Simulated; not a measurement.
# HfB3: from a guess to a relaxed structure

The task: take a trial cell of HfB3 to zero force and stress.

Computed with an electronic-structure code (DFT PBE, scalar-relativistic, plane waves, PAW, unless a step's input says otherwise).

1 further run of the same task is left out (it didn't finish).

### Step 1. The starting structure

Symmetry: Fm-3m, No. 225, cubic system. Conventional cell: a = 5.634 Å, b = 5.634 Å, c = 5.634 Å, α = 90.00°, β = 90.00°, γ = 90.00°. Around Hf (site symmetry m-3m) lie 8 B at 2.44 Å. Around B (site symmetry -43m) lie 4 Hf at 2.44 Å and 4 B at 2.44 Å. B (site symmetry m-3m) has 8 B at 2.44 Å as nearest neighbours.

Coordinates:

```cif
data_structure
_symmetry_space_group_name_H-M 'P 1'
_symmetry_Int_Tables_number 1
_cell_length_a 3.9837
_cell_length_b 3.9837
_cell_length_c 3.9837
_cell_angle_alpha 60.000
_cell_angle_beta 60.000
_cell_angle_gamma 60.000
_cell_volume 44.70
loop_
_atom_site_label
_atom_site_type_symbol
_atom_site_fract_x
_atom_site_fract_y
_atom_site_fract_z
_atom_site_occupancy
Hf1 Hf 0.50000 0.50000 0.50000 1
B1 B 0.25000 0.25000 0.25000 1
B2 B 0.75000 0.75000 0.75000 1
B3 B 0.00000 0.00000 0.00000 1
```

A structure generator made this guess: random cell by space group and Wyckoff sites (Fm-3m, No. 225). Its size is a rough estimate.

### Step 2. Probe: one point on a coarse mesh

input.yaml reads:

```yaml
crystal:
  lattice:
    - [0.0, 2.81690197, 2.81690197]
    - [2.81690197, 0.0, 2.81690197]
    - [2.81690197, 2.81690197, 0.0]
  atoms:
    - { symbol: Hf, position: [0.5, 0.5, 0.5] }
    - { symbol: B, position: [0.25, 0.25, 0.25] }
    - { symbol: B, position: [0.75, 0.75, 0.75] }
    - { symbol: B, position: [0.0, 0.0, 0.0] }
basis:
  ecutwfc: 420
kpoints:
  mp_grid: { grid: [6, 6, 6] }
hamiltonian:
  xc: pbe
scf:
  occupations: { method: gaussian, width: 0.1 }
  lower_state_search: "off"
output:
  forces: true
  stress: true
  eigenvalues: true
```

On the command line:

```
$ dft run input.yaml --threads 1 --pin off --max-ram 2560MiB --backend cpu --events-out ev --progress --plain --runs-dir out
```

Output, cut to the lines that bear on the results:

```text
[...]
SCF converged after 6 iterations
Free energy (F): -16184.341680 eV
[...]
E sigma→0 (E₀):  -16184.336489 eV
Entropy (-TS):   -0.010382 eV (-2.595 meV/atom)
Fermi energy:    15.192453 eV
[...]
--- Forces (eV/Å), atoms counted from 1 ---
  atom   1  Hf     0.00000000    -0.00000000    -0.00000000
  atom   2  B     -0.00000000     0.00000000     0.00000000
  atom   3  B     -0.00000000     0.00000000     0.00000000
  atom   4  B     -0.00000000     0.00000000     0.00000000
[...]
--- Stress (GPa, compression-positive) ---
      -10.386456      -0.000000      -0.000000
        0.000000     -10.386456      -0.000000
        0.000000       0.000000     -10.386456
  P = ⅓ Tr σ = -10.3865 GPa (-103.865 kbar)
--- Band table (eV; the first three rows and the last of 16) ---
  k-point 0: bands = ["-47.0098", "-15.7104", "-15.7104", "-15.7104", "2.5609", "2.9909", "2.9938", "2.9938", "2.9938", "3.0294", "3.0294", "3.0294", "11.0462", "11.0462", "11.0462", "13.0465", "14.2969", "14.2969", "14.2969", "15.6914", "15.9992", "15.9992"]
[...]
```

It took 1.3 s on 1 thread of Intel Xeon at 2.70GHz, shared host; peak memory 0.32 GiB.

The probe gives pressure -10.4 GPa, largest force 0.00 eV/Å, gap on this mesh none (metal). A guess like this is first relaxed loosely on the coarse mesh.

### Step 3. Coarse relaxation

Edit input.yaml of step 2 so:

```diff
@@ -23 +23,6 @@
   eigenvalues: true
+relax:
+  adjacent_minimum: "off"
+  f_tol: 0.04
+  max_steps: 70
+  cell: { stress_tol: 0.4 }
```

On the command line:

```
$ dft run input.yaml --threads 1 --pin off --max-ram 2560MiB --backend cpu --events-out ev --progress --plain --runs-dir out
```

Output:

```text
Warning: RAYON_NUM_THREADS=1 ignored (pool sized by the plan → 1); use --threads N
Engine: dft, x86_64-unknown-linux-gnu
Pseudopotentials: kind: paw
Pseudopotential: Hf, paw, valence charge 26, recommended cutoff 420 eV (normal), Hf.paw
Pseudopotential: B, paw, valence charge 3, recommended cutoff 420 eV (normal), B.paw
Functional definition: PBE
  parameter kappa = 0.804
  parameter beta = 0.06672455060314922
  exchange = pbe_x(kappa = kappa, mu = beta*pi^2/3)
  correlation = pbe_c(beta = beta)
Crystal: 4 atoms, lattice volume = 44.704 Å³
Basis set: ecut = 420 eV, 893 PW (Γ), exchange–correlation on 54×54×54 points (8 copies of the dense FFT grid, shifted against one another)
Bands: 22, of which v1, the nominal top of the filled ones, is band 18 counted from 1 (17 counted from 0)
Symmetry: 48 space group operations
Space group: Fm-3m (ITA 225), of the structure as read, at distance tolerance 3.5e-5 Å
k-points: 16 of 216
Non-local potential: Hf, projectors of the file, l = 0: 3, l = 1: 2, l = 2: 2, l = 3: 3
Non-local potential: B, projectors of the file, l = 0: 2, l = 1: 2, l = 2: 1
PAW form: soft (Blöchl's): semilocal exchange-correlation on the pseudo side does not see the compensation charge
PAW one-centre angular grid: Hf, 590 points (default); XC on 64 Gauss nodes
PAW one-centre angular grid: B, 110 points (default); XC on 64 Gauss nodes
Initial density: superposition of atomic densities (neutral atoms: chi_scale 0, normalization atom), corrected by the library's trained network
Initial wavefunctions: pseudopotential atomic-orbital guess
Functional: x = pbe(κ = 0.804, μ = 0.2195149727645171), c = pbe(β = 0.06672455060314922)
SCF iter   1: F=—  HF=-16184.350048 eV  |F-HF|=—  |Δ(HF+E_count)|=         —  Δρ=6.40e-3  dr2=3.20e-2  ethr=1.77e-3  ⟨swp⟩=3.9  Hψ=1287  notcnv=0
preconditioner: auto → none  [insulator: Δε(μ)=0.176 eV  Ē_g=14.541 eV  σ=0.100 eV  W_gap=0.65  n_scr=14 (ndim 8)  ℏωp=31.9 eV  f_vac=0.000  D(μ)=2.16/eV (n_scr^D=14)  ε∞_Penn≈5.8]
SCF iter   2: F=—  HF=-16184.341745 eV  |F-HF|=—  |Δ(HF+E_count)|=   8.30e-3  Δρ=1.87e-3  dr2=1.10e-3  ethr=9.14e-5  ⟨swp⟩=2.0  Hψ=550  notcnv=0
SCF iter   3: F=—  HF=-16184.341660 eV  |F-HF|=—  |Δ(HF+E_count)|=   8.51e-5  Δρ=5.90e-4  dr2=8.44e-5  ethr=3.13e-6  ⟨swp⟩=2.1  Hψ=566  notcnv=0
SCF iter   4: F=—  HF=-16184.341673 eV  |F-HF|=—  |Δ(HF+E_count)|=   1.23e-5  Δρ=2.80e-4  dr2=1.35e-5  ethr=2.41e-7  ⟨swp⟩=2.1  Hψ=613  notcnv=0
SCF iter   5: F=—  HF=-16184.341680 eV  |F-HF|=—  |Δ(HF+E_count)|=   7.13e-6  Δρ=5.79e-5  dr2=7.48e-7  ethr=3.86e-8  ⟨swp⟩=2.0  Hψ=615  notcnv=0
SCF iter   6: F=-16184.341680 eV  HF=-16184.341680 eV  |F-HF|=1.20e-8  |Δ(HF+E_count)|=   2.58e-7  Δρ=1.25e-5  dr2=2.28e-8  ethr=2.86e-10  ⟨swp⟩=5.1  Hψ=1468  notcnv=0
SCF 1 converged in 6 iterations: F = -16184.341680 eV  dr2 = 2.28e-8
relax step   1: F+E_penalty+E_count = -16184.34168001 eV  Δ(F+E_penalty+E_count) = +0.000e0 eV  max|allowed force component| = 3.701e-17 eV/Å  Δτ_max = 0.0000 Å  P = -10.386 GPa  Ω = 44.704 Å³  (6 SCF iters, dr2 threshold 1.00e-7 eV, accepted)
Crystal: 4 atoms, lattice volume = 40.286 Å³
Basis set: ecut = 420 eV, 749 PW (Γ), exchange–correlation on 54×54×54 points (8 copies of the dense FFT grid, shifted against one another)
Initial density: handed on by an earlier stage of this run
Initial wavefunctions: those handed on with the density
iter 1 solved again at ethr=7.64e-5 eV; its pass at ethr=3.10e-3 eV (dr2=2.68e-2 eV) is discarded
SCF iter   1: F=—  HF=-16184.454767 eV  |F-HF|=—  |Δ(HF+E_count)|=         —  Δρ=7.56e-3  dr2=2.70e-2  ethr=7.64e-5  ⟨swp⟩=1.0  Hψ=1938  notcnv=0
preconditioner: auto → none  [insulator: Δε(μ)=0.144 eV  Ē_g=14.794 eV  σ=0.100 eV  W_gap=0.69  n_scr=14 (ndim 8)  ℏωp=33.6 eV  f_vac=0.000  D(μ)=2.35/eV (n_scr^D=14)  ε∞_Penn≈6.2]
SCF iter   2: F=—  HF=-16184.447072 eV  |F-HF|=—  |Δ(HF+E_count)|=   7.69e-3  Δρ=2.09e-3  dr2=1.05e-3  ethr=7.64e-5  ⟨swp⟩=2.0  Hψ=462  notcnv=0
SCF iter   3: F=—  HF=-16184.446887 eV  |F-HF|=—  |Δ(HF+E_count)|=   1.85e-4  Δρ=7.17e-4  dr2=8.67e-5  ethr=3.00e-6  ⟨swp⟩=2.0  Hψ=563  notcnv=0
SCF iter   4: F=—  HF=-16184.446882 eV  |F-HF|=—  |Δ(HF+E_count)|=   4.60e-6  Δρ=3.14e-4  dr2=2.92e-5  ethr=2.48e-7  ⟨swp⟩=2.0  Hψ=635  notcnv=0
SCF iter   5: F=—  HF=-16184.446876 eV  |F-HF|=—  |Δ(HF+E_count)|=   5.91e-6  Δρ=5.05e-5  dr2=5.61e-7  ethr=8.36e-8  ⟨swp⟩=2.0  Hψ=612  notcnv=0
SCF iter   6: F=-16184.446876 eV  HF=-16184.446876 eV  |F-HF|=5.32e-8  |Δ(HF+E_count)|=   4.20e-7  Δρ=1.19e-5  dr2=1.73e-8  ethr=1.14e-9  ⟨swp⟩=5.0  Hψ=1493  notcnv=0
SCF 2 converged in 6 iterations: F = -16184.446876 eV  dr2 = 1.73e-8
relax step   2: F+E_penalty+E_count = -16184.44687580 eV  Δ(F+E_penalty+E_count) = -1.052e-1 eV  max|allowed force component| = 7.055e-17 eV/Å  Δτ_max = 0.0000 Å  P = +4.447 GPa  Ω = 40.286 Å³  energy of the carried Pulay correction = +4.238e-3 eV  (6 SCF iters, dr2 threshold 4.00e-7 eV, accepted)
Crystal: 4 atoms, lattice volume = 41.516 Å³
Basis set: ecut = 420 eV, 869 PW (Γ), exchange–correlation on 54×54×54 points (8 copies of the dense FFT grid, shifted against one another)
iter 1 solved again at ethr=5.43e-6 eV; its pass at ethr=3.10e-3 eV (dr2=1.90e-3 eV) is discarded
SCF iter   1: F=—  HF=-16184.461039 eV  |F-HF|=—  |Δ(HF+E_count)|=         —  Δρ=2.01e-3  dr2=1.89e-3  ethr=5.43e-6  ⟨swp⟩=1.1  Hψ=1905  notcnv=0
preconditioner: auto → none  [insulator: Δε(μ)=0.139 eV  Ē_g=14.819 eV  σ=0.100 eV  W_gap=0.62  n_scr=14 (ndim 8)  ℏωp=33.1 eV  f_vac=0.000  D(μ)=1.84/eV (n_scr^D=14)  ε∞_Penn≈6.0]
SCF iter   2: F=—  HF=-16184.460499 eV  |F-HF|=—  |Δ(HF+E_count)|=   5.41e-4  Δρ=5.93e-4  dr2=8.93e-5  ethr=5.40e-6  ⟨swp⟩=2.0  Hψ=446  notcnv=0
SCF iter   3: F=—  HF=-16184.460489 eV  |F-HF|=—  |Δ(HF+E_count)|=   9.51e-6  Δρ=1.87e-4  dr2=5.96e-6  ethr=2.55e-7  ⟨swp⟩=2.0  Hψ=624  notcnv=0
SCF iter   4: F=—  HF=-16184.460490 eV  |F-HF|=—  |Δ(HF+E_count)|=   4.19e-7  Δρ=9.46e-5  dr2=2.75e-6  ethr=1.70e-8  ⟨swp⟩=2.0  Hψ=635  notcnv=0
iter 5 did not close the SCF: its close was put off for the readings that it lacked (scf_convergence_deferred on its scf_iter line)
SCF iter   5: F=-16184.460489 eV  HF=-16184.460489 eV  |F-HF|=1.02e-7  |Δ(HF+E_count)|=   6.47e-7  Δρ=1.52e-5  dr2=6.91e-8  ethr=7.85e-9  ⟨swp⟩=2.0  Hψ=610  notcnv=0
SCF iter   6: F=-16184.460489 eV  HF=-16184.460489 eV  |F-HF|=5.96e-9  |Δ(HF+E_count)|=   3.18e-8  Δρ=3.50e-6  dr2=1.64e-9  ethr=1.98e-10  ⟨swp⟩=2.1  Hψ=1188  notcnv=0
SCF 3 converged in 6 iterations: F = -16184.460489 eV  dr2 = 1.64e-9
relax step   3: F+E_penalty+E_count = -16184.46048886 eV  Δ(F+E_penalty+E_count) = -1.361e-2 eV  max|allowed force component| = 1.434e-16 eV/Å  Δτ_max = 0.0000 Å  P = -0.499 GPa  Ω = 41.516 Å³  energy of the carried Pulay correction = +3.014e-3 eV  (6 SCF iters, dr2 threshold 4.00e-7 eV, accepted)
Crystal: 4 atoms, lattice volume = 41.385 Å³
iter 1 solved again at ethr=6.70e-8 eV; its pass at ethr=3.10e-3 eV (dr2=2.34e-5 eV) is discarded
SCF iter   1: F=—  HF=-16184.460823 eV  |F-HF|=—  |Δ(HF+E_count)|=         —  Δρ=2.20e-4  dr2=2.33e-5  ethr=6.70e-8  ⟨swp⟩=2.0  Hψ=1860  notcnv=0
preconditioner: auto → none  [insulator: Δε(μ)=0.143 eV  Ē_g=14.800 eV  σ=0.100 eV  W_gap=0.65  n_scr=14 (ndim 8)  ℏωp=33.2 eV  f_vac=0.000  D(μ)=1.88/eV (n_scr^D=14)  ε∞_Penn≈6.0]
SCF iter   2: F=—  HF=-16184.460820 eV  |F-HF|=—  |Δ(HF+E_count)|=   2.51e-6  Δρ=6.23e-5  dr2=1.04e-6  ethr=6.66e-8  ⟨swp⟩=2.0  Hψ=454  notcnv=0
SCF iter   3: F=—  HF=-16184.460820 eV  |F-HF|=—  |Δ(HF+E_count)|=   1.64e-7  Δρ=2.16e-5  dr2=8.46e-8  ethr=2.96e-9  ⟨swp⟩=2.0  Hψ=578  notcnv=0
iter 4 did not close the SCF: its close was put off for the readings that it lacked (scf_convergence_deferred on its scf_iter line)
SCF iter   4: F=-16184.460820 eV  HF=-16184.460820 eV  |F-HF|=8.13e-9  |Δ(HF+E_count)|=   4.21e-8  Δρ=1.01e-5  dr2=2.85e-8  ethr=2.42e-10  ⟨swp⟩=2.0  Hψ=635  notcnv=0
iter 5 did not close the SCF: its close was put off for the readings that it lacked (scf_convergence_deferred on its scf_iter line)
SCF iter   5: F=-16184.460820 eV  HF=-16184.460820 eV  |F-HF|=7.82e-10  |Δ(HF+E_count)|=   4.62e-9  Δρ=1.77e-6  dr2=1.08e-9  ethr=8.14e-11  ⟨swp⟩=2.1  Hψ=576  notcnv=0
SCF iter   6: F=-16184.460820 eV  HF=-16184.460820 eV  |F-HF|=3.09e-11  |Δ(HF+E_count)|=  6.18e-11  Δρ=4.23e-7  dr2=2.47e-11  ethr=3.10e-12  ⟨swp⟩=1.2  Hψ=1023  notcnv=0
SCF 4 converged in 6 iterations: F = -16184.460820 eV  dr2 = 2.47e-11
relax step   4: F+E_penalty+E_count = -16184.46082012 eV  Δ(F+E_penalty+E_count) = -3.313e-4 eV  max|allowed force component| = 1.064e-16 eV/Å  Δτ_max = 0.0000 Å  P = +0.002 GPa  Ω = 41.385 Å³  energy of the carried Pulay correction = +3.142e-3 eV  (6 SCF iters, dr2 threshold 4.00e-7 eV, accepted)
Initial wavefunctions: pseudopotential atomic-orbital guess (no wavefunctions were taken with the density)
iter 1 solved again at ethr=8.21e-9 eV; its pass at ethr=3.10e-3 eV (dr2=2.87e-6 eV) is discarded
SCF iter   1: F=—  HF=-16184.458112 eV  |F-HF|=—  |Δ(HF+E_count)|=         —  Δρ=1.36e-4  dr2=8.03e-7  ethr=8.21e-9  ⟨swp⟩=3.8  Hψ=2462  notcnv=0
preconditioner: auto → none  [insulator: Δε(μ)=0.142 eV  Ē_g=14.803 eV  σ=0.100 eV  W_gap=0.64  n_scr=14 (ndim 8)  ℏωp=33.2 eV  f_vac=0.000  D(μ)=1.88/eV (n_scr^D=14)  ε∞_Penn≈6.0]
SCF iter   2: F=—  HF=-16184.458119 eV  |F-HF|=—  |Δ(HF+E_count)|=   6.41e-6  Δρ=7.98e-5  dr2=7.31e-7  ethr=2.30e-9  ⟨swp⟩=2.9  Hψ=687  notcnv=0
SCF iter   3: F=—  HF=-16184.458119 eV  |F-HF|=—  |Δ(HF+E_count)|=   7.22e-7  Δρ=4.13e-5  dr2=8.60e-8  ethr=2.09e-9  ⟨swp⟩=2.1  Hψ=625  notcnv=0
SCF iter   4: F=—  HF=-16184.458120 eV  |F-HF|=—  |Δ(HF+E_count)|=   4.35e-7  Δρ=1.46e-5  dr2=1.23e-8  ethr=2.46e-10  ⟨swp⟩=2.7  Hψ=576  notcnv=0
iter 5 did not close the SCF: its close was put off for the readings that it lacked (scf_convergence_deferred on its scf_iter line)
SCF iter   5: F=-16184.458120 eV  HF=-16184.458120 eV  |F-HF|=1.74e-9  |Δ(HF+E_count)|=   6.01e-8  Δρ=2.54e-6  dr2=3.99e-10  ethr=3.52e-11  ⟨swp⟩=2.6  Hψ=619  notcnv=0
SCF iter   6: F=-16184.458120 eV  HF=-16184.458120 eV  |F-HF|=1.27e-11  |Δ(HF+E_count)|=   1.80e-9  Δρ=2.36e-7  dr2=6.34e-12  ethr=1.14e-12  ⟨swp⟩=2.4  Hψ=1172  notcnv=0
SCF 5 converged in 6 iterations: F = -16184.458120 eV  dr2 = 6.34e-12
relax step   5: F+E_penalty+E_count = -16184.45811992 eV  Δ(F+E_penalty+E_count) = +2.700e-3 eV  max|allowed force component| = 1.688e-16 eV/Å  Δτ_max = 0.0000 Å  P = -0.045 GPa  Ω = 41.385 Å³  stress off target by 4.53e-2 GPa  SCF on the basis re-selected at this cell (its energy is not comparable with the rows above)  (6 SCF iters)
basis re-selected at this cell: Δ(F+E_penalty+E_count) = +2.700e-3 eV, ΔP = -0.047 GPa vs the last step (what re-selecting the basis moved, of the pressure what is left beyond the Pulay correction that the steps carried, after the strain that the cell walked since its last selection, with what the two solves' SCF thresholds leave and, on support functions, any second-order correction that the steps lacked; it is no measure of the basis error at this ecutwfc). This SCF's stress stands 4.53e-2 GPa from its target on what of the cell is left free (relax.cell.stress_tol is 4.00e-1 GPa) and its largest allowed force component is 1.69e-16 eV/Å (relax.f_tol is 4.00e-2 eV/Å): within both
SCF converged after 6 iterations
Free energy (F): -16184.458120 eV
Harris-Foulkes:  -16184.458120 eV  (|F-HF|=1.27e-11)
Internal energy: -16184.448728 eV  (E = F + TS)
E sigma→0 (E₀):  -16184.453424 eV
Entropy (-TS):   -0.009392 eV (-2.348 meV/atom)
Fermi energy:    16.619955 eV
--- Per-component energies (eV) ---
  E_band       = 36.512619
  E_kinetic    = 556.892012
  E_local      = -5925.097975  (includes V_loc(G=0)·N_el)
  E_nonlocal   = -1204.184776
  E_hartree    = 2786.700453
  E_xc         = -394.079568
  E_vxc        = -377.756175  (∫ρ·V_xc dr)
  E_paw        = -7163.726959  (= ΣΔE_a)
  E_vpaw       = 1413.258539  (= ΣTr[D̂ρ^β])
  E_aug_tail   = -0.000008  (compensation charges beyond the density's cutoff)
  E_ewald      = -4840.951908
  E_smearing   = -0.009392  (= −TS)
  E_closure    = 0.000000  (closes the sum)
  Σ components = -16184.458120   (vs F -16184.458120, Δ=0.00e0)
--- Forces (eV/Å), atoms counted from 1 ---
  atom   1  Hf     0.00000000    -0.00000000    -0.00000000
  atom   2  B     -0.00000000    -0.00000000    -0.00000000
  atom   3  B      0.00000000     0.00000000     0.00000000
  atom   4  B     -0.00000000     0.00000000    -0.00000000
  max |Σ_I F_I| component: 6.48e-17 eV/Å
--- Stress (GPa, compression-positive) ---
       -0.045262      -0.000000      -0.000000
       -0.000000      -0.045262      -0.000000
       -0.000000      -0.000000      -0.045262
  P = ⅓ Tr σ = -0.0453 GPa (-0.453 kbar)
--- Band table (eV; the first three rows and the last of 16) ---
  k-point 0: bands = ["-45.3992", "-14.1487", "-14.1487", "-14.1487", "3.3906", "4.5960", "4.6056", "4.6056", "4.6056", "4.6505", "4.6505", "4.6505", "12.0684", "12.0684", "12.0684", "14.7163", "15.5298", "15.5298", "15.5298", "17.3436", "17.3436", "17.6413"]
  k-point 1: bands = ["-45.3981", "-14.1910", "-14.1546", "-14.1546", "3.8447", "4.6002", "4.6069", "4.6101", "4.6101", "4.6451", "4.6451", "4.6507", "10.7100", "12.1358", "12.1358", "14.6888", "14.7496", "14.7496", "16.4875", "19.0880", "19.0880", "19.1543"]
  k-point 2: bands = ["-45.3960", "-14.2742", "-14.1664", "-14.1664", "4.5982", "4.6178", "4.6178", "4.6210", "4.6366", "4.6366", "4.6510", "5.0888", "8.7604", "11.8714", "11.8714", "14.2338", "15.1585", "15.1585", "16.9307", "19.1268", "19.1268", "19.2995"]
  k-point 15: bands = ["-45.3936", "-14.2811", "-14.2354", "-14.2132", "4.6159", "4.6221", "4.6235", "4.6273", "4.6307", "4.6318", "4.6339", "7.5573", "8.5247", "8.9939", "10.6360", "13.4073", "15.7075", "17.0193", "17.2666", "19.1686", "20.8393", "21.0091"]
--- Relaxed structure (4 steps of the walk, 4 accepted, 1 SCFs on fresh bases) ---
  F+E_penalty+E_count = -16184.45811992 eV   max|allowed force component| = 1.688e-16 eV/Å   (the final SCF, on the basis selected at the relaxed cell)
  cell:  # Å, volume = 41.3851 Å³
    - [4.076297611999328e-34, 2.745393063605695, 2.745393063605695]
    - [2.745393063605695, 2.197379203503368e-34, 2.745393063605695]
    - [2.745393063605695, 2.745393063605695, 4.745065205634018e-34]
  atoms:
    - { symbol: Hf, position: [0.5, 0.5, 0.5] }
    - { symbol: B, position: [0.25, 0.25, 0.25] }
    - { symbol: B, position: [0.75, 0.75, 0.75] }
    - { symbol: B, position: [-1.1892644423151287e-34, 1.0109937065850951e-34, 9.884873043994526e-35] }
```

It took 6.4 s on 1 thread of Intel Xeon at 2.70GHz, shared host; peak memory 0.34 GiB.

Relaxation path:

| step | energy from step 1 (eV/cell) | largest force component (eV/Å) | pressure (GPa) | volume (Å³) |
| --- | --- | --- | --- | --- |
| 1 | 0.0000 | 0.0000 | -10.39 | 44.70 |
| 2 | -0.1052 | 0.0000 | 4.45 | 40.29 |
| 3 | -0.1188 | 0.0000 | -0.50 | 41.52 |
| 4 | -0.1191 | 0.0000 | 0.00 | 41.39 |
| 5 | -0.1164 | 0.0000 | -0.05 | 41.39 |

Step 1 is the start. Step 5 repeats the geometry before it on a plane-wave basis chosen anew for that cell, so its energy need not be comparable with the rows above.

Lengths and angles in the start's conventional setting:

|  | before | after | change |
| --- | --- | --- | --- |
| a (Å) | 5.634 | 5.491 | -2.5 % |
| b (Å) | 5.634 | 5.491 | -2.5 % |
| c (Å) | 5.634 | 5.491 | -2.5 % |
| volume (Å³/atom) | 11.18 | 10.35 | -7.4 % |
| shortest distance (Å) | 2.440 | 2.378 | -2.5 % |
| space group (0.01 Å) | Fm-3m | Fm-3m | same |

The run keeps the 48 symmetry operations of the start, so it could not have lowered the symmetry.

[end of part 1 of 2]
